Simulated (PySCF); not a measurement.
**C6H12FN: runs on many settings**

Aim: see how C6H12FN (`[H]/N=C\C[C@H](F)C(C)C`) answers to the choice of functional, basis, grid and SCF options.

Programs: PySCF 2.14.0, with density-fitted response routines of our own. Each step states its level of theory. These are calculated values for one molecule, in the gas phase or a continuum, unless marked as measured. Atoms are numbered from 0 throughout.

### Step 1. Starting geometry

20 atoms, charge 0, multiplicity 1; geometry from: GFN2-xTB.

Bonds of the start (Å): C0–C1 1.53, C1–C2 1.53, C1–C3 1.54, C3–F4 1.39, C3–C5 1.53, C5–C6 1.50, C6–N7 1.25, C0–H8 1.09, C0–H9 1.09, C0–H10 1.09, C1–H11 1.10, C2–H12 1.09, C2–H13 1.09, C2–H14 1.09, C3–H15 1.10, C5–H16 1.09, C5–H17 1.09, C6–H18 1.09, N7–H19 1.02.

### Step 2. Shielding tensors: PBE0/pcSseg-1

The job: settings as JSON, then the geometry in Å.

```
{"job": {"kind": "nmr", "xc": "PBE0", "basis": "pcSseg-1"}, "charge": 0, "multiplicity": 1}
C     -1.559346     1.372939     0.053885
C     -1.170997     0.133100    -0.748754
C     -1.734605    -1.135508    -0.114629
C      0.348635     0.027348    -0.946400
F      0.739606     1.018713    -1.832671
C      1.183655     0.174255     0.327100
C      2.620833    -0.178583     0.064340
N      3.334542    -1.011171     0.666925
H     -1.077293     2.256013    -0.358673
H     -1.274730     1.267701     1.098289
H     -2.635605     1.519498     0.010388
H     -1.591442     0.232808    -1.756297
H     -1.449663    -2.015645    -0.686832
H     -1.378018    -1.256293     0.905759
H     -2.819862    -1.081751    -0.086644
H      0.588540    -0.921766    -1.446564
H      1.139212     1.216940     0.650650
H      0.772218    -0.463859     1.111178
H      3.085390     0.357944    -0.758099
H      2.873782    -1.502003     1.434315
```

Method: GIAO PBE0/pcSseg-1 NMR shielding, non-relativistic, gas phase.

The run is started by

```
> OMP_NUM_THREADS=1 python probes_run.py task.json out
```

One launch serves the whole session: the jobs run in the order shown.

What it wrote:

```text
coarse grid: 16104 points
cycle   1  E = -389.8100620195  dE =  7.950e-01  |g| = 6.355e-01  |ddm| = 3.759e+00
cycle   2  E = -389.7438576767  dE =  6.620e-02  |g| = 8.941e-01  |ddm| = 1.199e+00
cycle   3  E = -389.8912515710  dE = -1.474e-01  |g| = 1.316e-01  |ddm| = 7.205e-01
cycle   4  E = -389.8948440613  dE = -3.592e-03  |g| = 4.909e-02  |ddm| = 1.288e-01
cycle   5  E = -389.8953464081  dE = -5.023e-04  |g| = 1.387e-02  |ddm| = 4.556e-02
cycle   6  E = -389.8953784574  dE = -3.205e-05  |g| = 3.939e-03  |ddm| = 1.237e-02
cycle   7  E = -389.8953813717  dE = -2.914e-06  |g| = 6.891e-04  |ddm| = 3.421e-03
final grid: 154312 points
cycle   8  E = -389.9497343573  dE = -6.308e-05  |g| = 1.030e-02  |ddm| = 3.815e-02
cycle   9  E = -389.9497236528  dE =  1.070e-05  |g| = 1.284e-02  |ddm| = 1.920e-02
cycle  10  E = -389.9497596700  dE = -3.602e-05  |g| = 1.558e-03  |ddm| = 1.037e-02
cycle  11  E = -389.9497600838  dE = -4.138e-07  |g| = 3.145e-04  |ddm| = 1.365e-03
cycle  12  E = -389.9497600971  dE = -1.334e-08  |g| = 1.741e-04  |ddm| = 3.665e-04
cycle  13  E = -389.9497601033  dE = -6.160e-09  |g| = 4.282e-05  |ddm| = 1.530e-04
cycle  14  E = -389.9497601037  dE = -3.488e-10  |g| = 9.214e-06  |ddm| = 3.564e-05
converged SCF energy = -389.9497601037

GIAO shielding tensors (ppm)
atom      isotropic    diamagn.    paramagn.     s11        s22        s33       span
  0 C      170.448     248.922     -78.474    160.284    164.738    186.322     26.038
  1 C      149.970     247.752     -97.782    136.967    151.520    161.424     24.457
  2 C      166.990     249.262     -82.272    152.370    159.773    188.827     36.458
  3 C       87.782     247.538    -159.756     55.031     74.942    133.373     78.342
  4 F      378.013     476.372     -98.359    349.765    369.065    415.209     65.444
  5 C      140.781     252.014    -111.234    123.179    140.936    158.227     35.047
  6 C       11.444     250.825    -239.381   -109.305     14.241    129.396    238.701
  7 N      -95.415     320.751    -416.166   -419.079    -86.740    219.575    638.654
  8 H       30.256      30.938      -0.682     25.319     29.005     36.443     11.124
  9 H       31.219      31.833      -0.614     27.424     30.182     36.051      8.626
 10 H       30.746      29.863       0.883     26.355     28.103     37.781     11.427
 11 H       29.611      32.340      -2.729     26.487     27.434     34.911      8.424
 12 H       30.743      31.106      -0.363     26.398     28.151     37.679     11.281
 13 H       31.215      32.126      -0.911     27.151     30.370     36.124      8.973
 14 H       30.543      29.932       0.611     26.214     27.968     37.448     11.233
 15 H       27.155      33.430      -6.275     24.794     27.739     28.932      4.138
 16 H       29.171      32.517      -3.346     25.961     30.381     31.172      5.211
 17 H       30.228      34.515      -4.287     26.015     31.214     33.455      7.440
 18 H       23.534      27.852      -4.318     20.841     20.954     28.806      7.965
 19 H       20.958      34.851     -13.894     10.561     25.346     26.966     16.405
```

It took 35 s on 1 thread of Arm Neoverse V2, shared host; peak memory 0.86 GiB.

The references, computed at this level on geometries of the same kind, shield at (ppm): ¹H TMS 31.72, ¹³C TMS 186.9, ¹⁹F CFCl3 170.9, ¹⁵N NH3 267.7. Their shielding less the atom's gives the shift. The references are single molecules in the gas phase, so shifts against H2O, NH3, PH3, H3PO4 or CFCl3 are not on the usual liquid scales and can be off by tens of ppm. Atoms listed in one row are averaged.

| atoms | environment | σ (ppm) | δ (ppm) |
| --- | --- | --- | --- |
| C6 | carbon bonded to C, N, H | 11.4 | 175.5 |
| C3 | carbon bonded to 2 C, F, H | 87.8 | 99.1 |
| C5 | carbon bonded to 2 C, 2 H | 140.8 | 46.1 |
| C1 | carbon bonded to 3 C, H | 150.0 | 37.0 |
| C2 | carbon bonded to C, 3 H | 167.0 | 19.9 |
| C0 | carbon bonded to C, 3 H | 170.4 | 16.5 |
| H19 | hydrogen on a nitrogen bonded to C | 20.96 | 10.76 |
| H18 | hydrogen on a carbon bonded to C, N | 23.53 | 8.18 |
| H15 | hydrogen on a carbon bonded to 2 C, F | 27.16 | 4.56 |
| H16 | hydrogen on a carbon bonded to 2 C | 29.17 | 2.55 |
| H11 | hydrogen on a carbon bonded to 3 C | 29.61 | 2.11 |
| H17 | hydrogen on a carbon bonded to 2 C | 30.23 | 1.49 |
| H8, H9, H10 | hydrogen on a carbon bonded to C | 30.74 | 0.98 |
| H12, H13, H14 | hydrogen on a carbon bonded to C | 30.83 | 0.88 |
| F4 | fluorine bonded to C | 378.0 | -207.1 |
| N7 | nitrogen bonded to C, H | -95.4 | 363.1 |

The run also stored atomic charges by several schemes (e):

| atoms | Mulliken | IAO | Hirshfeld | ESP fit |
| --- | --- | --- | --- | --- |
| C0 | -0.23 | -0.42 | -0.12 | -0.50 |
| C1 | -0.36 | -0.11 | -0.03 | 0.43 |
| C2 | -0.22 | -0.42 | -0.12 | -0.58 |
| C3 | 0.18 | 0.19 | 0.07 | 0.08 |
| F4 | -0.34 | -0.34 | -0.11 | -0.28 |
| C5 | -0.22 | -0.32 | -0.08 | -0.08 |
| C6 | 0.04 | 0.05 | 0.05 | 0.36 |
| N7 | -0.34 | -0.43 | -0.24 | -0.77 |

Mayer bond orders: C0–C1 1.02, C1–C2 1.02, C1–C3 1.01, C3–F4 0.85, C3–C5 0.97, C5–C6 1.01, C6–N7 2.06.

The fields below are evaluated on a grid from the run's orbitals.

Frontier orbitals at PBE0/pcSseg-1, with the share of their density that lies nearest to each atom:

| orbital | energy (eV) | lies on |
| --- | --- | --- |
| HOMO | -7.31 | N7 61 %; H19 10 %; C5 9 % |
| LUMO | 0.04 | C6 36 %; N7 34 %; H18 9 % |

ELF in a plane through or near 6 of the atoms.

Values, 10 rows by 14 columns:
```
0.00 0.00 0.00 0.00 0.00 0.00 0.00 0.00 0.00 0.00 0.00 0.00 0.00 0.00
0.00 0.00 0.00 0.00 0.00 0.00 0.00 0.00 0.01 0.00 0.00 0.00 0.00 0.00
0.00 0.00 0.00 0.00 0.00 0.01 0.01 0.05 0.92 0.60 0.02 0.00 0.00 0.00
0.00 0.00 0.00 0.04 0.02 0.92 0.98 0.04 0.81 0.59 0.87 0.56 0.00 0.00
0.00 0.01 0.32 0.60 0.37 0.72 0.90 0.03 0.76 0.55 1.00 0.92 0.00 0.00
0.00 0.29 0.78 0.63 0.19 0.75 0.98 0.02 0.06 0.03 0.02 0.00 0.00 0.00
0.00 0.11 0.40 0.99 0.56 0.47 0.93 0.35 0.96 0.41 0.79 0.07 0.00 0.00
0.00 0.00 0.02 0.76 0.25 0.00 0.00 0.83 0.97 0.23 0.67 0.06 0.00 0.00
0.00 0.00 0.00 0.00 0.00 0.00 0.00 0.01 0.03 0.01 0.00 0.00 0.00 0.00
0.00 0.00 0.00 0.00 0.00 0.00 0.00 0.00 0.00 0.00 0.00 0.00 0.00 0.00
```
The map spans 12.2 Å across and 9.4 Å up, centred on the molecule. Atoms in the plane (x, y in Å): C0 (1.7, 1.0), H10 (2.8, 1.0), H13 (1.0, -1.6), H16 (-1.0, 1.2), H17 (-1.0, -0.6), H19 (-3.2, -1.3).

log10 of the density (e/Å³) in the same plane.

Ten even steps from ' ' (-4.0) to '@' (0.5):
```
                                                        
                                                        
                            ..::::::::..                
                    ........::--====----::..            
              ....::::----::==++++**++==--::..          
          ::::----==++++++==++**######**++==--..        
        ::----====++**####**++##%%%%%%##**++==::        
    ..::--==++++****%%@@%%##**##%%@@@@@@%%##++::..      
    ::==++****######%%@@%%##**##%%@@@@%%%%##++::..      
  ..--++**##########%%@@%%##****%%%%######**==::        
  ::==++##%%%%%%####%%@@%%##++********++++==--..        
  ::==++##%%@@%%##**##%%%%##++**####****++==--..        
  ::--++**%%@@%%##++**####****##%%%%##****++--..        
    ::==++**####**==========**%%@@%%##****++--..        
    ..::--++++++==--------==**######****++==--..        
        ..::--::::........::==++++++====--::..          
            ....          ..------------::..            
                            ..::::::::....              
                                                        
                                                        
```
The map spans 12.2 Å across and 9.4 Å up, centred on the molecule. Atoms in the plane (x, y in Å): C0 (1.7, 1.0), H10 (2.8, 1.0), H13 (1.0, -1.6), H16 (-1.0, 1.2), H17 (-1.0, -0.6), H19 (-3.2, -1.3).

On the surface of density 0.002 e/bohr³ the electrostatic potential runs from -1.90 V near N7 to 1.29 V near H19.

### Step 3. Excited states and response: PBE0/def2-SVPD

Settings changed since step 2:

```diff
@@ -1,2 +1,2 @@
-{"job": {"kind": "nmr", "xc": "PBE0", "basis": "pcSseg-1"}, "charge": 0, "multiplicity": 1}
+{"job": {"kind": "uv", "xc": "PBE0", "basis": "def2-SVPD", "nstates": 6, "ntriplets": 2}, "charge": 0, "multiplicity": 1}
 C     -1.559346     1.372939     0.053885
```

With the program's defaults for keys left out, this is: TDDFT PBE0/def2-SVPD, vertical, gas phase, core orbitals frozen in the response.

What it wrote:

```text
coarse grid: 16104 points
cycle   1  E = -389.6001020123  dE =  7.202e-01  |g| = 5.977e-01  |ddm| = 6.878e+00
cycle   2  E = -389.5318962239  dE =  6.821e-02  |g| = 8.577e-01  |ddm| = 2.997e+00
cycle   3  E = -389.6762151563  dE = -1.443e-01  |g| = 1.283e-01  |ddm| = 2.105e+00
cycle   4  E = -389.6797281795  dE = -3.513e-03  |g| = 4.527e-02  |ddm| = 2.663e-01
cycle   5  E = -389.6801633545  dE = -4.352e-04  |g| = 1.382e-02  |ddm| = 1.114e-01
cycle   6  E = -389.6801967172  dE = -3.336e-05  |g| = 3.988e-03  |ddm| = 3.183e-02
cycle   7  E = -389.6801998759  dE = -3.159e-06  |g| = 6.160e-04  |ddm| = 8.911e-03
final grid: 154312 points
cycle   8  E = -389.7340483939  dE = -7.150e-05  |g| = 9.962e-03  |ddm| = 2.246e-01
cycle   9  E = -389.7340374049  dE =  1.099e-05  |g| = 1.252e-02  |ddm| = 4.960e-02
cycle  10  E = -389.7340724746  dE = -3.507e-05  |g| = 1.565e-03  |ddm| = 2.464e-02
cycle  11  E = -389.7340729351  dE = -4.606e-07  |g| = 3.327e-04  |ddm| = 2.492e-03
cycle  12  E = -389.7340729521  dE = -1.691e-08  |g| = 1.867e-04  |ddm| = 1.025e-03
cycle  13  E = -389.7340729594  dE = -7.325e-09  |g| = 4.601e-05  |ddm| = 5.434e-04
cycle  14  E = -389.7340729598  dE = -4.241e-10  |g| = 8.998e-06  |ddm| = 1.150e-04
converged SCF energy = -389.7340729598

Static polarisability (au): isotropic 81.015, principal 69.982 78.093 94.971

Singlet excitations
state   eV       nm        f      main configurations
  1   5.1974    238.6   0.00203   H->L 0.99
  2   6.9607    178.1   0.02331   H->L+1 0.76, H->L+2 0.12
  3   7.5158    165.0   0.01704   H->L+2 0.74, H->L+1 0.17
  4   7.7121    160.8   0.01007   H->L+4 0.65, H->L+3 0.16
  5   7.7667    159.6   0.01431   H->L+3 0.63, H->L+4 0.18
  6   7.9678    155.6   0.16783   H-1->L 0.64, H-2->L 0.14, H-3->L 0.10

Triplet excitations (Tamm-Dancoff, eV): 4.3391 5.2643
```

Run time: 60 s. Hardware: 1 thread of Arm Neoverse V2, shared host; peak memory 1.1 GiB.

The orbitals next to the gap, with their largest atomic shares:

| orbital | eV | atoms |
| --- | --- | --- |
| HOMO−3 | -9.74 | N7 15 %, C1 14 %, C6 12 % |
| HOMO−2 | -9.34 | F4 22 %, C3 20 %, C1 16 % |
| HOMO−1 | -8.92 | N7 32 %, C6 19 %, C5 10 % |
| HOMO | -7.38 | N7 58 %, C6 14 %, C5 9 % |
| LUMO | -0.14 | C6 37 %, N7 36 %, C5 7 % |
| LUMO+1 | 0.55 | C2 18 %, C0 10 %, H17 8 % |
| LUMO+2 | 1.08 | H11 12 %, H17 10 %, H19 9 % |

With each of the 6 states as a Gaussian band of 0.4 eV half-width at 1/e, the curve within the window shown has maxima at 239 nm (ε 82), 156 nm (ε 7,800) L/(mol cm). Beyond the last state computed it falls off for lack of states. The curve at chosen wavelengths:

| nm | ε (L/mol/cm) |
| --- | --- |
| 150 | 4072 |
| 155 | 7561 |
| 160 | 6555 |
| 164 | 4005 |
| 169 | 1878 |
| 174 | 1237 |
| 179 | 1041 |
| 183 | 790 |
| 188 | 415 |
| 193 | 158 |
| 198 | 45 |
| 202 | 14 |
| 207 | 4 |
| 212 | 6 |
| 217 | 16 |
| 221 | 28 |
| 226 | 49 |
| 231 | 68 |
| 236 | 81 |
| 240 | 82 |
| 245 | 73 |
| 250 | 58 |
| 255 | 41 |
| 259 | 29 |
| 264 | 17 |
| 269 | 9 |

Leading natural transition orbitals of singlet state 6: the hole lies on F4 16 %; C3, C5 about 14 % each; H15 10 %; the particle on C6 34 %; N7 29 %; H18 11 %.

Leading natural transition orbitals of singlet state 1: the hole lies on N7 61 %; H19 12 %; C5 9 %; the particle on C6 38 %; N7 32 %; H18, H19 about 9 % each.

Ground-state properties from the same run:

| property | computed |
| --- | --- |
| dipole moment (D) | 3.35 |
| polarisability (Å³) | 12.01 |
| HOMO–LUMO gap (eV) | 7.24 |
| −ε(HOMO) (eV) | 7.38 |

[end of part 1 of 3]
